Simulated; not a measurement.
# MnPbO3: a trial structure relaxed, part 2 of 4

Aim: relax MnPbO3 from this start, hexagonal perovskite (2H) type (P6_3/mmc, No. 194), and see where it ends.

DFT PBE, scalar-relativistic, plane waves, PAW.

## 3. Coarse relaxation

Input file input.yaml:

```yaml
crystal:
  lattice:
    - [6.003473399, 0.0, 0.0]
    - [-3.0017366995, 5.1991604745, 0.0]
    - [0.0, 0.0, 5.1290776286]
  atoms:
    - { symbol: Mn, position: [0.3333333333, 0.6666666667, 0.75], spin: 5.17 }
    - { symbol: Mn, position: [0.6666666667, 0.3333333333, 0.25], spin: 5.17 }
    - { symbol: Pb, position: [0.0, 0.0, 0.5] }
    - { symbol: Pb, position: [0.0, 0.0, 0.0] }
    - { symbol: O, position: [0.146, 0.2919999999, 0.25] }
    - { symbol: O, position: [0.854, 0.146, 0.75] }
    - { symbol: O, position: [0.854, 0.7080000001, 0.75] }
    - { symbol: O, position: [0.146, 0.854, 0.25] }
    - { symbol: O, position: [0.7080000001, 0.854, 0.25] }
    - { symbol: O, position: [0.2919999999, 0.146, 0.75] }
basis:
  ecutwfc: 420
kpoints:
  mp_grid: { grid: [3, 3, 4] }
hamiltonian:
  xc: pbe
scf:
  occupations: { method: gaussian, width: 0.1 }
  lower_state_search: "off"
output:
  forces: true
  stress: true
  eigenvalues: true
  populations: true
magnetization:
  spin_polarized: true
relax:
  adjacent_minimum: "off"
  f_tol: 0.04
  max_steps: 70
  cell: { stress_tol: 0.4 }
```

Launch:

```
dft run input.yaml --threads 1 --pin off --max-ram 2560MiB --backend cpu --events-out ev --progress --plain --runs-dir out
```

What it wrote:

```text
Warning: RAYON_NUM_THREADS=1 ignored (pool sized by the plan → 1); use --threads N
Engine: dft, x86_64-unknown-linux-gnu
Pseudopotentials: kind: paw
Pseudopotential: Mn, paw, valence charge 15, recommended cutoff 420 eV (normal), Mn.paw
Pseudopotential: Pb, paw, valence charge 14, recommended cutoff 420 eV (normal), Pb.paw
Pseudopotential: O, paw, valence charge 6, recommended cutoff 420 eV (normal), O.paw
Functional definition: PBE
  parameter kappa = 0.804
  parameter beta = 0.06672455060314922
  exchange = pbe_x(kappa = kappa, mu = beta*pi^2/3)
  correlation = pbe_c(beta = beta)
Crystal: 10 atoms, lattice volume = 160.094 Å³
Basis set: ecut = 420 eV, 3119 PW (Γ), exchange–correlation on 90×90×72 points (8 copies of the dense FFT grid, shifted against one another)
Bands: 63, of which v1, the nominal top of the filled ones, is band 47 counted from 1 (46 counted from 0)
Symmetry: 24 space group operations
Space group: P63/mmc (ITA 194), of the structure as read, at distance tolerance 5.4e-5 Å
Magnetic group: BNS 194.263 (UNI 1493), of the structure as read, at distance tolerance 5.4e-5 Å
k-points: 9 of 36
Non-local potential: Mn, projectors of the file, l = 0: 3, l = 1: 2, l = 2: 3, l = 3: 1
Non-local potential: Pb, projectors of the file, l = 0: 2, l = 1: 2, l = 2: 2, l = 3: 2
Non-local potential: O, projectors of the file, l = 0: 2, l = 1: 2, l = 2: 1
PAW form: soft (Blöchl's): semilocal exchange-correlation on the pseudo side does not see the compensation charge
PAW one-centre angular grid: Mn, 590 points (default); XC on 64 Gauss nodes
PAW one-centre angular grid: Pb, 590 points (default); XC on 64 Gauss nodes
PAW one-centre angular grid: O, 110 points (default); XC on 64 Gauss nodes
Initial density: superposition of atomic densities (chi_scale 0.1, normalization cell, long waves kept (reshape's long-wave potential 0.21 eV rms))
Starting moments: Σ|m| = 10.34 μB on 2 of 10 sites
Initial wavefunctions: pseudopotential atomic-orbital guess
Functional: x = pbe(κ = 0.804, μ = 0.2195149727645171), c = pbe(β = 0.06672455060314922)
SCF iter   1: F=—  HF=-35026.458754 eV  |F-HF|=—  |Δ(HF+E_count)|=         —  Δρ=4.54e-1 (↑9.48e-2 ↓4.54e-1)  dr2=5.60e2  dr2_m=5.86e1  M=0.251 μB ∫|m|=0.804 μB  β_m=0.30  ethr=3.10e-3  ⟨swp⟩=6.6  Hψ=4969  notcnv=0  defer=3
preconditioner: auto → Kerker (q_TF=auto, 2.497 Å⁻¹)  [metal: Δε(μ)=0.055 eV  Ē_g=12.806 eV  σ=0.100 eV  W_gap=0.30  n_scr=46 (ndim 8)  ℏωp=25.9 eV  f_vac=0.011  D(μ)=4.86/eV (n_scr^D=26)]
spin=Collinear: Kerker preconditioning applied to the charge; magnetization (m = ρ↑ − ρ↓) channel mixes plain (no charge-response kernel on spin).
SCF iter   2: F=—  HF=-35008.747676 eV  |F-HF|=—  |Δ(HF+E_count)|=    1.77e1  Δρ=1.27e-1 (↑1.27e-1 ↓1.19e-1)  dr2=7.88e1  dr2_m=6.22e-1  M=9.013 μB ∫|m|=9.013 μB  β_m=1.00  ethr=3.10e-3  ⟨swp⟩=5.6  Hψ=3230  notcnv=0  defer=124
preconditioner: auto → Resta (q_TF=auto, 2.497 Å⁻¹)  ε∞=4.2  [insulator: Δε(μ)=0.182 eV  Ē_g=14.494 eV  σ=0.100 eV  W_gap=0.54  n_scr=46 (ndim 8)  ℏωp=25.9 eV  f_vac=0.006  D(μ)=20.37/eV (n_scr^D=276)  ε∞_Penn≈4.2]
spin=Collinear: Resta preconditioning applied to the charge; magnetization (m = ρ↑ − ρ↓) channel mixes plain (no charge-response kernel on spin).
SCF iter   3: F=—  HF=-34997.990475 eV  |F-HF|=—  |Δ(HF+E_count)|=    1.08e1  Δρ=8.32e-2 (↑3.84e-2 ↓8.32e-2)  dr2=1.69e1  dr2_m=1.93e0  M=10.000 μB ∫|m|=10.032 μB  β_m=1.00  ethr=3.10e-3  ⟨swp⟩=4.4  Hψ=2712  notcnv=0  defer=88
SCF iter   4: F=—  HF=-34993.895118 eV  |F-HF|=—  |Δ(HF+E_count)|=    4.10e0  Δρ=2.03e-2 (↑1.53e-2 ↓2.03e-2)  dr2=1.09e0  dr2_m=1.96e-1  M=10.025 μB ∫|m|=10.032 μB  β_m=1.00  ethr=3.10e-3  ⟨swp⟩=3.8  Hψ=2686  notcnv=0  defer=123
SCF iter   5: F=—  HF=-34994.258360 eV  |F-HF|=—  |Δ(HF+E_count)|=   3.63e-1  Δρ=1.44e-2 (↑1.40e-2 ↓1.44e-2)  dr2=1.75e0  dr2_m=2.08e-4  M=10.034 μB ∫|m|=10.042 μB  β_m=0.30  ethr=1.16e-3  ⟨swp⟩=3.1  Hψ=2024  notcnv=0  defer=123
Mixer restart at iter 5: flushing history
spin-set hold released at iteration 5 (site moments contracting): the magnetisation degrees of freedom join the quasi-Newton model from the next iteration; the mixer history was flushed
SCF iter   6: F=—  HF=-34994.402284 eV  |F-HF|=—  |Δ(HF+E_count)|=   1.44e-1  Δρ=7.23e-3 (↑6.94e-3 ↓7.23e-3)  dr2=3.32e-1  dr2_m=4.34e-3  M=10.034 μB ∫|m|=10.042 μB  β_m=0.45  ethr=1.16e-3  ⟨swp⟩=2.8  Hψ=1600  notcnv=0  defer=123
SCF iter   7: F=—  HF=-34994.704811 eV  |F-HF|=—  |Δ(HF+E_count)|=   3.03e-1  Δρ=3.23e-3 (↑3.21e-3 ↓3.23e-3)  dr2=8.34e-2  dr2_m=1.70e-3  M=10.047 μB ∫|m|=10.059 μB  β_m=0.54  ethr=3.53e-4  ⟨swp⟩=2.8  Hψ=1844  notcnv=0  defer=123
SCF iter   8: F=—  HF=-34994.753719 eV  |F-HF|=—  |Δ(HF+E_count)|=   4.89e-2  Δρ=1.32e-3 (↑6.80e-4 ↓1.32e-3)  dr2=3.57e-3  dr2_m=6.55e-4  M=10.078 μB ∫|m|=10.091 μB  β_m=0.77  ethr=8.88e-5  ⟨swp⟩=2.3  Hψ=2058  notcnv=0  defer=123
SCF iter   9: F=—  HF=-34994.756397 eV  |F-HF|=—  |Δ(HF+E_count)|=   2.68e-3  Δρ=4.98e-4 (↑4.98e-4 ↓4.30e-4)  dr2=2.17e-3  dr2_m=4.28e-5  M=10.076 μB ∫|m|=10.094 μB  β_m=0.75  ethr=3.80e-6  ⟨swp⟩=3.2  Hψ=2095  notcnv=0  defer=118
SCF iter  10: F=—  HF=-34994.756424 eV  |F-HF|=—  |Δ(HF+E_count)|=   2.73e-5  Δρ=1.24e-4 (↑1.24e-4 ↓9.36e-5)  dr2=1.34e-4  dr2_m=1.91e-6  M=10.082 μB ∫|m|=10.100 μB  β_m=0.87  ethr=2.31e-6  ⟨swp⟩=2.3  Hψ=1640  notcnv=0  defer=118
SCF iter  11: F=—  HF=-34994.756449 eV  |F-HF|=—  |Δ(HF+E_count)|=   2.50e-5  Δρ=1.09e-4 (↑5.63e-5 ↓1.09e-4)  dr2=3.81e-5  dr2_m=2.96e-6  M=10.084 μB ∫|m|=10.102 μB  β_m=0.80  ethr=1.43e-7  ⟨swp⟩=2.2  Hψ=1616  notcnv=0  defer=118
SCF iter  12: F=—  HF=-34994.756604 eV  |F-HF|=—  |Δ(HF+E_count)|=   1.55e-4  Δρ=2.35e-5 (↑1.18e-5 ↓2.35e-5)  dr2=1.71e-6  dr2_m=2.05e-7  M=10.084 μB ∫|m|=10.102 μB  β_m=0.82  ethr=4.05e-8  ⟨swp⟩=2.4  Hψ=1606  notcnv=0  defer=118
SCF iter  13: F=—  HF=-34994.756605 eV  |F-HF|=—  |Δ(HF+E_count)|=   5.42e-7  Δρ=4.55e-6 (↑4.55e-6 ↓4.55e-6)  dr2=1.35e-7  dr2_m=4.09e-9  M=10.084 μB ∫|m|=10.102 μB  β_m=0.91  ethr=1.82e-9  ⟨swp⟩=2.1  Hψ=1459  notcnv=0  defer=118
SCF iter  14: F=-34994.756605 eV  HF=-34994.756605 eV  |F-HF|=5.67e-9  |Δ(HF+E_count)|=   1.74e-7  Δρ=2.07e-6 (↑2.07e-6 ↓1.12e-6)  dr2=1.62e-8  dr2_m=6.17e-10  M=10.084 μB ∫|m|=10.102 μB  ethr=1.06e-10  ⟨swp⟩=15.6  Hψ=6637  notcnv=0
SCF 1 converged in 14 iterations: F = -34994.756605 eV  dr2 = 1.62e-8
relax step   1: F+E_penalty+E_count = -34994.75660498 eV  Δ(F+E_penalty+E_count) = +0.000e0 eV  max|allowed force component| = 6.473e0 eV/Å  Δτ_max = 0.0000 Å  P = +30.725 GPa  Ω = 160.094 Å³  (14 SCF iters, dr2 threshold 1.00e-7 eV, accepted)
[... from here on, the SCF cycles and remarks between the steps are left out ...]
relax step   2: F+E_penalty+E_count = -34999.39741456 eV  Δ(F+E_penalty+E_count) = -4.641e0 eV  max|allowed force component| = 2.179e0 eV/Å  Δτ_max = 0.1135 Å  P = +7.196 GPa  Ω = 166.659 Å³  energy of the carried Pulay correction = -1.770e-2 eV  (8 SCF iters, dr2 threshold 1.00e-6 eV, accepted)
relax step   3: F+E_penalty+E_count = -35001.08569042 eV  Δ(F+E_penalty+E_count) = -1.688e0 eV  max|allowed force component| = 9.591e-1 eV/Å  Δτ_max = 0.0962 Å  P = +3.296 GPa  Ω = 156.330 Å³  energy of the carried Pulay correction = +1.048e-2 eV  (10 SCF iters, dr2 threshold 1.00e-6 eV, accepted)
relax step   4: F+E_penalty+E_count = -35001.72682864 eV  Δ(F+E_penalty+E_count) = -6.411e-1 eV  max|allowed force component| = 2.510e-1 eV/Å  Δτ_max = 0.0577 Å  P = +1.912 GPa  Ω = 149.017 Å³  energy of the carried Pulay correction = +3.158e-2 eV  (10 SCF iters, dr2 threshold 1.00e-6 eV, accepted)
relax step   5: F+E_penalty+E_count = -35001.75830503 eV  Δ(F+E_penalty+E_count) = -3.148e-2 eV  max|allowed force component| = 1.569e-1 eV/Å  Δτ_max = 0.0015 Å  P = +0.156 GPa  Ω = 150.000 Å³  energy of the carried Pulay correction = +2.868e-2 eV  (7 SCF iters, dr2 threshold 1.00e-6 eV, accepted)
relax step   6: F+E_penalty+E_count = -35001.76556372 eV  Δ(F+E_penalty+E_count) = -7.259e-3 eV  max|allowed force component| = 5.324e-3 eV/Å  Δτ_max = 0.0129 Å  P = +0.338 GPa  Ω = 149.047 Å³  energy of the carried Pulay correction = +3.149e-2 eV  (7 SCF iters, dr2 threshold 1.00e-6 eV, accepted)
relax step   7: F+E_penalty+E_count = -35001.90714549 eV  Δ(F+E_penalty+E_count) = -1.416e-1 eV  max|allowed force component| = 4.483e-3 eV/Å  Δτ_max = 0.0000 Å  P = +1.403 GPa  Ω = 149.047 Å³  stress off target by 3.56e0 GPa  SCF on the basis re-selected at this cell (its energy is not comparable with the rows above)  (8 SCF iters)
relax step   8: F+E_penalty+E_count = -35001.93303090 eV  Δ(F+E_penalty+E_count) = -2.589e-2 eV  max|allowed force component| = 3.551e-3 eV/Å  Δτ_max = 0.0075 Å  P = +0.152 GPa  Ω = 150.685 Å³  energy of the carried Pulay correction = -4.269e-3 eV  (6 SCF iters, dr2 threshold 1.00e-6 eV, accepted)
relax step   9: F+E_penalty+E_count = -35001.93354848 eV  Δ(F+E_penalty+E_count) = -5.176e-4 eV  max|allowed force component| = 5.281e-3 eV/Å  Δτ_max = 0.0014 Å  P = +0.007 GPa  Ω = 150.855 Å³  energy of the carried Pulay correction = -4.589e-3 eV  (5 SCF iters, dr2 threshold 7.04e-7 eV, accepted)
relax step  10: F+E_penalty+E_count = -35001.93997929 eV  Δ(F+E_penalty+E_count) = -6.431e-3 eV  max|allowed force component| = 5.476e-3 eV/Å  Δτ_max = 0.0000 Å  P = +0.073 GPa  Ω = 150.855 Å³  stress off target by 1.42e-1 GPa  SCF on the basis re-selected at this cell (its energy is not comparable with the rows above)  (6 SCF iters)
basis re-selected at this cell: Δ(F+E_penalty+E_count) = -6.431e-3 eV, ΔP = +0.066 GPa vs the last step (what re-selecting the basis moved, of the pressure what is left beyond the Pulay correction that the steps carried, after the strain that the cell walked since its last selection, with what the two solves' SCF thresholds leave and, on support functions, any second-order correction that the steps lacked; it is no measure of the basis error at this ecutwfc). The dense FFT grid was sized anew with the basis: this SCF ran on 36×36×45 points, the steps before it on 40×40×40, so part of this shift can come from that change (see relax.cell in the input reference). This SCF's stress stands 1.42e-1 GPa from its target on what of the cell is left free (relax.cell.stress_tol is 4.00e-1 GPa) and its largest allowed force component is 5.48e-3 eV/Å (relax.f_tol is 4.00e-2 eV/Å): within both
SCF converged after 6 iterations
Magnetization: 10.1416 μB (52.0708 up, 41.9292 down)
Absolute magnetization: 10.1667 μB (∫|ρ↑−ρ↓|, with the PAW one-centre terms)
Spin contamination: 0.0297 ħ² per cell (⟨S²⟩ above its minimum at these occupations)
Per-site moments (μB) at R_I (Å): [(4.5501575837284305, 1.1070504812391653), (4.550157583728431, 1.1070504812391653), (0.0017731000162653338, 0.9075696756045953), (0.0017731000162652106, 0.9075696756045956), (0.0701192908030059, 0.9075696756045958), (0.07011929080300378, 0.9075696756045953), (0.07011929080300669, 0.9075696756045961), (0.07011929080300375, 0.9075696756045956), (0.07011929080300389, 0.9075696756045958), (0.07011929080300403, 0.9075696756045958)]
Free energy (F): -35001.939979 eV
Harris-Foulkes:  -35001.939979 eV  (|F-HF|=9.46e-11)
Internal energy: -35001.930323 eV  (E = F + TS)
E sigma→0 (E₀):  -35001.935151 eV
Entropy (-TS):   -0.009657 eV (-0.966 meV/atom)
Fermi energy:    8.193844 eV
--- Per-component energies (eV) ---
  E_band       = -801.256377
  E_kinetic    = 2214.583896
  E_local      = -8927.890227  (includes V_loc(G=0)·N_el)
  E_nonlocal   = 1510.083108
  E_hartree    = 3518.998437
  E_xc         = -1091.171873
  E_vxc        = -1094.927441  (∫ρ·V_xc dr)
  E_paw        = -24397.168948  (= ΣΔE_a)
  E_vpaw       = -1541.116390  (= ΣTr[D̂ρ^β])
  E_aug_tail   = 0.013948  (compensation charges beyond the density's cutoff)
  E_ewald      = -7829.378664
  E_smearing   = -0.009657  (= −TS)
  E_closure    = 0.000000  (closes the sum)
  Σ components = -35001.939979   (vs F -35001.939979, Δ=0.00e0)
--- Forces (eV/Å), atoms counted from 1 ---
  atom   1  Mn     0.00000000     0.00000000     0.00000000
  atom   2  Mn     0.00000000    -0.00000000     0.00000000
  atom   3  Pb    -0.00000000    -0.00000000     0.00000000
  atom   4  Pb    -0.00000000    -0.00000000     0.00000000
  atom   5  O      0.00000000     0.00547588     0.00000000
  atom   6  O     -0.00474226     0.00273794     0.00000000
  atom   7  O      0.00000000    -0.00547588     0.00000000
  atom   8  O      0.00474226    -0.00273794     0.00000000
  atom   9  O     -0.00474226    -0.00273794     0.00000000
  atom  10  O      0.00474226     0.00273794     0.00000000
  max |Σ_I F_I| component: 8.67e-18 eV/Å
--- Stress (GPa, compression-positive) ---
        0.038705       0.000000       0.000000
        0.000000       0.038705       0.000000
        0.000000       0.000000       0.141934
  P = ⅓ Tr σ = 0.0731 GPa (0.731 kbar)
--- Band table (eV; the first three rows and the last of 18) ---
  k-point 0 ↑: bands = ["-74.2476", "-74.2476", "-43.1605", "-43.1601", "-42.9014", "-42.9014", "-42.9013", "-42.9013", "-10.6620", "-10.2171", "-10.2171", "-9.5396", "-8.6549", "-8.6549", "-8.0636", "-7.9254", "-7.9254", "-7.9244", "-7.9244", "-7.7146", "-7.7146", "-7.4366", "-5.7729", "-5.7729", "-0.0770", "0.9365", "2.9749", "4.2424", "4.2424", "4.3304", "4.3304", "4.6552", "4.6552", "4.7390", "4.7863", "4.7863", "4.8615", "5.0673", "5.0673", "5.1021", "5.1021", "5.1161", "5.1161", "5.2796", "6.8831", "6.8831", "7.0623", "7.2044", "7.4469", "7.4591", "7.4591", "8.1132", "8.1132", "9.3351", "10.1591", "10.9393", "13.1686", "13.8883", "13.8883", "14.3520", "15.9324", "15.9324", "15.9435"]
[... 3 lines left out ...]
--- Relaxed structure (8 steps of the walk, 8 accepted, 2 SCFs on fresh bases) ---
  F+E_penalty+E_count = -35001.93997929 eV   max|allowed force component| = 5.476e-3 eV/Å   (the final SCF, on the basis selected at the relaxed cell)
  cell:  # Å, volume = 150.8548 Å³
    - [5.3666208529548145, 0.0, 0.0]
    - [-2.6833104264774073, 4.647629991138182, 0.0]
    - [0.0, 0.0, 6.048206868128804]
  atoms:
    - { symbol: Mn, position: [0.33333333333333326, 0.6666666666666666, 0.75] }
    - { symbol: Mn, position: [0.6666666666666667, 0.3333333333333333, 0.25] }
    - { symbol: Pb, position: [-5.243027536550275e-19, -6.151755508463241e-19, 0.5] }
    - { symbol: Pb, position: [-5.243027536550279e-19, -6.151755508463237e-19, -1.8340459539279908e-34] }
    - { symbol: O, position: [0.1719438129840816, 0.3438876259681632, 0.25] }
    - { symbol: O, position: [0.8280561870159185, 0.1719438129840816, 0.75] }
    - { symbol: O, position: [0.8280561870159182, 0.6561123740318365, 0.75] }
    - { symbol: O, position: [0.1719438129840817, 0.8280561870159185, 0.25] }
    - { symbol: O, position: [0.6561123740318368, 0.8280561870159185, 0.25] }
    - { symbol: O, position: [0.3438876259681633, 0.1719438129840816, 0.75] }
--- Löwdin populations: 10 sites ---
  site symbol       q [e]    m [muB]
     0     Mn     13.6699     4.8202
     1     Mn     13.6699     4.8202
     2     Pb     12.7180    -0.0012
     3     Pb     12.7180    -0.0012
     4      O      6.7743     0.0788
     5      O      6.7743     0.0788
     6      O      6.7743     0.0788
     7      O      6.7743     0.0788
     8      O      6.7743     0.0788
     9      O      6.7743     0.0788
  spilling = 0.006155 (of n_electrons = 94.000000)
```

It took 2.3 min on 1 thread of Oxide Virtual Turin-like (Zen 5), shared host; peak memory 0.6 GiB.

Relaxation path:

| step | energy from step 1 (eV/cell) | largest force component (eV/Å) | pressure (GPa) | volume (Å³) |
| --- | --- | --- | --- | --- |
| 1 | 0.0000 | 6.4732 | 30.73 | 160.09 |
| 2 | -4.6408 | 2.1791 | 7.20 | 166.66 |
| 3 | -6.3291 | 0.9591 | 3.30 | 156.33 |
| 4 | -6.9702 | 0.2510 | 1.91 | 149.02 |
| 5 | -7.0017 | 0.1569 | 0.16 | 150.00 |
| 6 | -7.0090 | 0.0053 | 0.34 | 149.05 |
| 7 | -7.1505 | 0.0045 | 1.40 | 149.05 |
| 8 | -7.1764 | 0.0036 | 0.15 | 150.68 |
| 9 | -7.1769 | 0.0053 | 0.01 | 150.85 |
| 10 | -7.1834 | 0.0055 | 0.07 | 150.85 |

Step 1 is the start. Steps 7, 10 each repeat the geometry before them on a plane-wave basis chosen anew, so the energy can jump there without any move.

|  | before | after | change |
| --- | --- | --- | --- |
| a (Å) | 6.003 | 5.367 | -10.6 % |
| b (Å) | 6.003 | 5.367 | -10.6 % |
| c (Å) | 5.129 | 6.048 | +17.9 % |
| volume (Å³/atom) | 16.01 | 15.09 | -5.8 % |
| shortest distance (Å) | 1.987 | 2.200 | +10.7 % |
| space group (0.01 Å) | P6_3/mmc | P6_3/mmc | same |

Forces and stress were held to the start's 24 operations: a distortion of lower symmetry was not tested.

Site by site:

```tsv
atom	moment in the atom's sphere (μB)	Löwdin electrons
Mn1	4.55	13.67
Mn2	4.55	13.67
Pb3	0.00	12.72
Pb4	0.00	12.72
O5	0.07	6.77
O6	0.07	6.77
O7	0.07	6.77
O8	0.07	6.77
O9	0.07	6.77
O10	0.07	6.77
```

The Löwdin counts miss 0.58 of the 94 electrons, which the atomic orbitals do not span, so they are no charges.

(Continued in part 3 of 4.)
